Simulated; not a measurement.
# interstitial Li in Sc: molecular dynamics, part 2 of 3

The plan is to see whether the interstitial stays in its void or moves on. The start is relaxed first. Runs: 250 steps of 1 fs at constant energy, with velocities drawn for 1200 K; 300 steps of 1 fs under a Nosé-Hoover thermostat at 840 K. The host cell (hcp) has 12 atoms; the extra atom is the last.

DFT PBE+D3(BJ), plane waves, PAW, scalar-relativistic, no spin polarisation. The steps go on from the part before.

## 5. The output, continued: dynamics from the start

Output, continued (excerpt; [...] marks lines left out):

```text
md step    54: t =    54.00 fs  T =   299.0 K  F+E_penalty+E_count = -25836.79104917 eV  E_kin = 0.463714 eV  conserved = -25836.32733557 eV  (2 SCF iters)
[...]
md step    70: t =    70.00 fs  T =   517.0 K  F+E_penalty+E_count = -25837.12942888 eV  E_kin = 0.801967 eV  conserved = -25836.32746168 eV  (6 SCF iters)
[...]
  atom   5  Sc     0.19734968     0.18397570     0.79014242
  atom   6  Sc    -0.45327844    -0.47456530    -0.68084792
  atom   7  Sc     0.89867624    -0.14950382     0.48540332
  atom   8  Sc    -0.54233669     0.65312086     0.33172766
[...]
--- Band table (eV) ---
[...]
--- MD trajectory: 250 steps, t = 0.0 → 250.0 fs ---
  final state: T = 656.7 K   F+E_penalty+E_count = -25837.34607825 eV   E_kin = 1.018577 eV
  conserved energy: peak-to-peak 5.662e-4 eV (4.356e-5 eV/atom) over 250.0 fs
```

Run time: 11 min. Hardware: 1 thread of Intel Xeon Platinum 8488C (Sapphire Rapids), shared host; peak memory 0.67 GiB.

## 6. What the atoms did

One step in 10; energies are changes from step 0; msd is the mean square displacement from the start, the centre of mass held:

```
time (fs)  T (K)  potential energy change (meV/atom)  total energy change (meV/atom)  msd Li (Å²)  msd Sc (Å²)
      0.0   1200                                 0.0                            0.00        0.000        0.000
     10.0   1031                                20.2                            0.01        0.041        0.006
     20.0    695                                60.3                            0.04        0.093        0.021
     30.0    443                                90.3                            0.04        0.073        0.039
     40.0    317                               105.3                            0.03        0.024        0.054
     50.0    284                               109.3                            0.04        0.025        0.063
     60.0    355                               100.8                            0.03        0.078        0.065
     70.0    517                                81.5                            0.03        0.145        0.062
     80.0    673                                62.9                            0.02        0.211        0.057
     90.0    771                                51.3                            0.02        0.256        0.055
    100.0    798                                48.0                            0.02        0.267        0.057
    110.0    712                                58.3                            0.02        0.278        0.062
    120.0    565                                75.8                            0.04        0.322        0.070
    130.0    524                                80.7                            0.04        0.416        0.076
    140.0    606                                70.9                            0.02        0.610        0.079
    150.0    652                                65.4                            0.02        0.922        0.080
    160.0    593                                72.5                            0.03        1.219        0.082
    170.0    554                                77.1                            0.04        1.297        0.084
    180.0    654                                65.2                            0.02        1.104        0.089
    190.0    713                                58.2                            0.01        0.844        0.095
    200.0    578                                74.2                            0.03        0.756        0.100
    210.0    457                                88.7                            0.04        0.855        0.104
    220.0    543                                78.4                            0.03        1.031        0.104
    230.0    658                                64.7                            0.02        1.212        0.104
    240.0    681                                62.0                            0.02        1.304        0.105
    250.0    657                                64.9                            0.02        1.258        0.108
```

time (fs), T (K) and a bar:
```
      0.0       1200 ##############################
     11.0       1000 #######################
     22.0        633 ###########
     33.0        395 ###
     43.0        298 
     54.0        299 
     65.0        430 ####
     76.0        617 ###########
     87.0        747 ###############
     98.0        800 #################
    109.0        725 ##############
    120.0        565 #########
    130.0        524 ########
    141.0        614 ###########
    152.0        647 ############
    163.0        570 #########
    174.0        582 #########
    185.0        705 ##############
    196.0        649 ############
    207.0        473 ######
    217.0        502 #######
    228.0        643 ###########
    239.0        681 #############
    250.0        657 ############
```

Pair distribution over the second half of the run:

| r (Å) | g Sc–Li |
| --- | --- |
| 0.68 | 0.00 |
| 0.84 | 0.00 |
| 1.00 | 0.00 |
| 1.16 | 0.00 |
| 1.32 | 0.00 |
| 1.48 | 0.00 |
| 1.64 | 0.00 |
| 1.80 | 0.00 |
| 1.96 | 0.00 |
| 2.12 | 0.33 |
| 2.28 | 1.73 |
| 2.44 | 1.95 |

Maxima of the velocity power spectrum (cm⁻¹, relative height; resolution about 270 cm⁻¹): 170 (100).

## 7. Frames from the trajectory

Positions (Å) and forces (eV/Å):

```xyz
13
Lattice="6.620 0.000 0.000 -4.965 8.600 0.000 0.000 0.000 5.276" Properties=species:S:1:pos:R:3:forces:R:3 pbc="T T T" time_fs=31.0 T=426 dE=1.2012
Sc    0.033   -0.312    0.284   -0.692    0.867    0.321
Sc   -0.161    2.144    2.644   -0.019    0.430   -1.212
Sc   -1.573    2.834   -0.185   -0.320   -0.150    0.497
Sc   -1.780    4.916    2.519    0.794   -0.990    0.326
Sc   -3.310    5.644   -0.085    0.105    0.296   -0.186
Sc   -3.200    7.398    2.714   -0.445   -0.854   -0.324
Sc    3.269   -0.317    0.295    0.254    0.739   -0.378
Sc    3.452    1.926    2.421   -0.080    0.948   -0.100
Sc    1.712    3.175   -0.086   -0.236   -0.841   -0.229
Sc    1.737    4.864    2.353   -0.368   -0.108    1.336
Sc   -0.014    5.797    0.223   -0.146   -0.350   -1.130
Sc   -0.136    7.828    2.881    0.870   -0.449    0.481
Li    1.520    0.832    3.650    0.285    0.461    0.597
13
Lattice="6.620 0.000 0.000 -4.965 8.600 0.000 0.000 0.000 5.276" Properties=species:S:1:pos:R:3:forces:R:3 pbc="T T T" time_fs=62.0 T=383 dE=1.2685
Sc    0.021   -0.334    0.340   -0.868    0.617    0.182
Sc   -0.184    2.236    2.671    0.637   -0.248   -0.824
Sc   -1.517    2.859   -0.014   -0.344   -0.332   -0.121
Sc   -1.798    4.859    2.505    0.739   -0.656    0.213
Sc   -3.278    5.646   -0.202   -0.137    0.052    0.180
Sc   -3.224    7.343    2.708   -0.335    0.722   -0.017
Sc    3.211   -0.332    0.268    0.910    0.414    0.146
Sc    3.431    1.921    2.469   -0.191    0.730   -0.309
Sc    1.795    3.133   -0.192   -0.311    0.826    0.621
Sc    1.736    4.921    2.271   -0.434   -0.444    1.091
Sc   -0.036    5.787    0.158   -0.075   -0.402   -1.001
Sc   -0.145    7.819    2.928    0.709   -0.483    0.197
Li    1.628    1.064    4.096   -0.299   -0.795   -0.357
13
Lattice="6.620 0.000 0.000 -4.965 8.600 0.000 0.000 0.000 5.276" Properties=species:S:1:pos:R:3:forces:R:3 pbc="T T T" time_fs=94.0 T=792 dE=0.6324
Sc   -0.176   -0.238    0.446   -0.477   -0.241    0.232
Sc   -0.081    2.276    2.537    0.745   -0.932    0.260
Sc   -1.530    2.821    0.121   -0.197   -0.089   -1.252
Sc   -1.676    4.686    2.536   -0.155    0.860   -0.029
Sc   -3.270    5.676   -0.280   -0.229    0.368    0.705
Sc   -3.309    7.392    2.680    0.412   -0.175   -0.557
Sc    3.337   -0.259    0.267    0.422    0.207    0.279
Sc    3.369    2.056    2.472   -0.170   -0.329    0.289
Sc    1.810    3.186   -0.203   -0.407   -0.326    0.327
Sc    1.650    4.903    2.406   -0.070   -0.030   -0.044
Sc   -0.071    5.695   -0.102    0.199   -0.232    0.261
Sc   -0.011    7.723    3.016   -0.005    0.219   -0.241
Li    1.442    0.697    4.194   -0.069    0.700   -0.229
13
Lattice="6.620 0.000 0.000 -4.965 8.600 0.000 0.000 0.000 5.276" Properties=species:S:1:pos:R:3:forces:R:3 pbc="T T T" time_fs=125.0 T=524 dE=1.0494
Sc   -0.433   -0.181    0.577    1.218   -0.512   -0.383
Sc    0.139    2.160    2.425   -0.718    0.040   -0.158
Sc   -1.583    2.765    0.023    0.044    0.177   -0.862
Sc   -1.576    4.662    2.555   -0.496    0.732   -0.481
Sc   -3.309    5.770   -0.225   -0.151    0.152    0.380
Sc   -3.314    7.430    2.562    0.617   -0.004   -0.048
Sc    3.516   -0.148    0.312   -1.566    0.065   -0.354
Sc    3.289    2.137    2.519    0.607   -0.621    0.165
Sc    1.749    3.202   -0.138   -0.008   -0.407    0.294
Sc    1.556    4.870    2.538    0.554    0.057   -0.754
Sc   -0.074    5.567   -0.303   -0.053    0.440    1.455
Sc    0.123    7.664    3.062   -0.446    0.441   -0.090
Li    1.173    0.832    4.126    0.398   -0.560    0.837
13
Lattice="6.620 0.000 0.000 -4.965 8.600 0.000 0.000 0.000 5.276" Properties=species:S:1:pos:R:3:forces:R:3 pbc="T T T" time_fs=156.0 T=625 dE=0.8920
Sc   -0.498   -0.231    0.642    0.249   -0.618   -0.603
Sc    0.250    2.015    2.325   -0.698   -0.062    0.823
Sc   -1.626    2.740   -0.241    0.328    0.183    0.302
Sc   -1.571    4.778    2.486   -0.347   -0.115   -0.302
Sc   -3.377    5.891   -0.103   -0.014   -0.316   -0.470
Sc   -3.207    7.472    2.441    0.050    0.558    0.940
Sc    3.439   -0.030    0.297    0.016   -0.491   -0.203
Sc    3.312    2.093    2.597    0.431   -0.563   -0.230
Sc    1.686    3.140   -0.026    0.358   -0.067   -0.391
Sc    1.564    4.849    2.536    0.560    0.106   -0.257
Sc   -0.087    5.523   -0.236   -0.275    0.776    0.963
Sc    0.172    7.689    3.092   -0.470    0.238    0.218
Li    1.334    0.600    4.752   -0.188    0.371   -0.789
13
Lattice="6.620 0.000 0.000 -4.965 8.600 0.000 0.000 0.000 5.276" Properties=species:S:1:pos:R:3:forces:R:3 pbc="T T T" time_fs=188.0 T=716 dE=0.7505
Sc   -0.484   -0.395    0.592    0.277    0.146   -0.010
Sc    0.215    1.870    2.361   -0.592    0.616   -0.020
Sc   -1.604    2.755   -0.450    0.384    0.189    1.242
Sc   -1.639    4.878    2.367   -0.069   -0.667    0.600
Sc   -3.447    5.952   -0.068    0.301   -0.533   -0.722
Sc   -3.082    7.614    2.495   -0.362    0.043    0.633
Sc    3.346   -0.001    0.235    0.291   -0.288   -0.202
Sc    3.421    1.936    2.625   -0.169    0.014   -0.597
Sc    1.691    3.070    0.017    0.399    0.462   -0.485
Sc    1.682    4.850    2.485   -0.093    0.114    0.513
Sc   -0.151    5.628    0.020   -0.071    0.164   -0.547
Sc    0.128    7.762    3.157   -0.086   -0.245   -0.202
Li    1.204    0.688    4.589   -0.210   -0.014   -0.203
13
Lattice="6.620 0.000 0.000 -4.965 8.600 0.000 0.000 0.000 5.276" Properties=species:S:1:pos:R:3:forces:R:3 pbc="T T T" time_fs=219.0 T=529 dE=1.0414
Sc   -0.408   -0.528    0.540    0.397    0.503    0.891
Sc    0.055    1.867    2.365   -0.077    1.171   -1.239
Sc   -1.515    2.809   -0.415   -0.195    0.141    0.941
Sc   -1.722    4.849    2.360    0.082   -0.465    0.772
Sc   -3.454    5.902   -0.169    0.535   -0.390   -0.117
Sc   -3.027    7.752    2.671   -0.390   -0.785   -0.421
Sc    3.318   -0.029    0.141   -0.350    0.272    0.005
Sc    3.499    1.792    2.545   -0.453    0.855   -0.125
Sc    1.778    3.070   -0.038    0.211    0.118   -0.145
Sc    1.779    4.873    2.524   -0.722    0.090    0.216
Sc   -0.229    5.762    0.178    0.132   -0.640   -0.903
Sc    0.066    7.778    3.177    0.282   -0.769   -0.689
Li    0.805    0.815    4.306    0.548   -0.101    0.813
13
Lattice="6.620 0.000 0.000 -4.965 8.600 0.000 0.000 0.000 5.276" Properties=species:S:1:pos:R:3:forces:R:3 pbc="T T T" time_fs=250.0 T=657 dE=0.8431
Sc   -0.276   -0.584    0.641   -0.310   -0.053   -0.064
Sc   -0.104    2.065    2.188    1.152   -0.092    0.772
Sc   -1.459    2.886   -0.208   -0.527   -0.203   -0.441
Sc   -1.789    4.731    2.499    0.196    0.150    0.151
Sc   -3.360    5.782   -0.289    0.197    0.184    0.790
Sc   -3.058    7.752    2.775   -0.453   -0.475   -0.681
Sc    3.253   -0.020    0.052    0.899   -0.149    0.485
Sc    3.485    1.803    2.438   -0.542    0.653    0.332
Sc    1.907    3.113   -0.121   -0.077    0.563    0.160
Sc    1.736    4.915    2.597   -0.752    0.022   -0.578
Sc   -0.279    5.778    0.165    0.385   -0.700   -0.392
Sc    0.057    7.662    3.083    0.164   -0.088    0.164
Li    0.972    0.918    4.693   -0.332    0.187   -0.698
```

Reading of run 1. The temperature starts at 1200 K and averages 604 K in the second half, where it ranges from 457 to 716 K; a mean near half the start is what vibrations about a minimum give, since they share energy equally between motion and strain. The total energy strays from its start by at most 0.04 meV/atom, under 0.1 % of the mean kinetic energy, so a step of 1 fs is short enough over this time. The farthest move is 1.14 Å against a mean nearest distance of 2.7 Å: a large displacement, and the run is too short to tell whether atoms leave their places. The interstitial Li13 strays up to 1.16 Å from where this run began and ends 1.14 Å from it (the host's drift taken out).

## 8. Run 2

300 steps of 1 fs under a Nosé-Hoover thermostat at 840 K, starting from the last frame of an earlier run, with new velocities.

input.yaml reads:

```yaml
accuracy: low
crystal:
  lattice:
    - [6.62, 0.0, 0.0]
    - [-4.965, 8.599632, 0.0]
    - [0.0, 0.0, 5.27614]
  atoms:
    - { symbol: Sc, position: [-0.09252394, -0.06785745, 0.12152487] }
    - { symbol: Sc, position: [0.16437176, 0.24007571, 0.41459623] }
    - { symbol: Sc, position: [0.03120473, 0.33554947, -0.03945975] }
    - { symbol: Sc, position: [0.14240931, 0.5501173, 0.47362544] }
    - { symbol: Sc, position: [-0.00336802, 0.6722925, -0.05471668] }
    - { symbol: Sc, position: [0.21412104, 0.90147857, 0.52600618] }
    - { symbol: Sc, position: [0.48967207, -0.00233085, 0.00985778] }
    - { symbol: Sc, position: [0.68375639, 0.20971053, 0.46216694] }
    - { symbol: Sc, position: [0.5595126, 0.36195036, -0.02294268] }
    - { symbol: Sc, position: [0.69091133, 0.57155051, 0.49215212] }
    - { symbol: Sc, position: [0.46182907, 0.67193608, 0.03123708] }
    - { symbol: Sc, position: [0.67677199, 0.89093582, 0.58425756] }
    - { symbol: Li, position: [0.22693649, 0.10671001, 0.88942702] }
basis:
  ecutwfc: 420.0
kpoints:
  mp_grid: { grid: [2, 1, 2] }
hamiltonian:
  xc: pbe
  dispersion: d3bj
scf:
  occupations: { method: fermi_dirac, width: 0.15 }
  lower_state_search: "off"
md:
  timestep: 1
  n_steps: 300
  ensemble: nvt_nose_hoover
  temperature: 840.0
  initial_velocities: maxwell_boltzmann
  seed: 434935
  nose_hoover: { tau: 100.0, chain_length: 5 }
```

The run is started by

```console
dft run input.yaml --threads 1 --pin off --max-ram 3072MiB --backend cpu --events-out ev --progress --plain --runs-dir out
```

What it wrote (excerpt; [...] marks lines left out):

```text
Warning: md: disabling space-group detection — thermal motion breaks the input geometry's symmetry, so no spatial operation reduces the k-mesh or symmetrises the density; time reversal is kept, so that k and −k are solved as one point where they differ and the mesh holds both, and exact [...]
Warning: RAYON_NUM_THREADS=1 ignored (pool sized by the plan → 1); use --threads N
band count auto-derived: 84 (N_el = 135.0; filled up to band 68; 81 by the electrons, moments and atoms)
[...]
[... 2 set-up lines as earlier in the session ...]
[...]
md step    39: t =    39.00 fs  T =   561.5 K  F+E_penalty+E_count = -25836.92557545 eV  E_kin = 0.870940 eV  conserved = -25836.04293016 eV  (2 SCF iters)
[...]
md step    52: t =    52.00 fs  T =   536.5 K  F+E_penalty+E_count = -25836.88091003 eV  E_kin = 0.832139 eV  conserved = -25836.04315207 eV  (3 SCF iters)
md step    53: t =    53.00 fs  T =   536.5 K  F+E_penalty+E_count = -25836.88004778 eV  E_kin = 0.832182 eV  conserved = -25836.04316154 eV  (2 SCF iters)
md step    54: t =    54.00 fs  T =   535.9 K  F+E_penalty+E_count = -25836.87821067 eV  E_kin = 0.831319 eV  conserved = -25836.04316767 eV  (3 SCF iters)
```

[end of part 2 of 3]
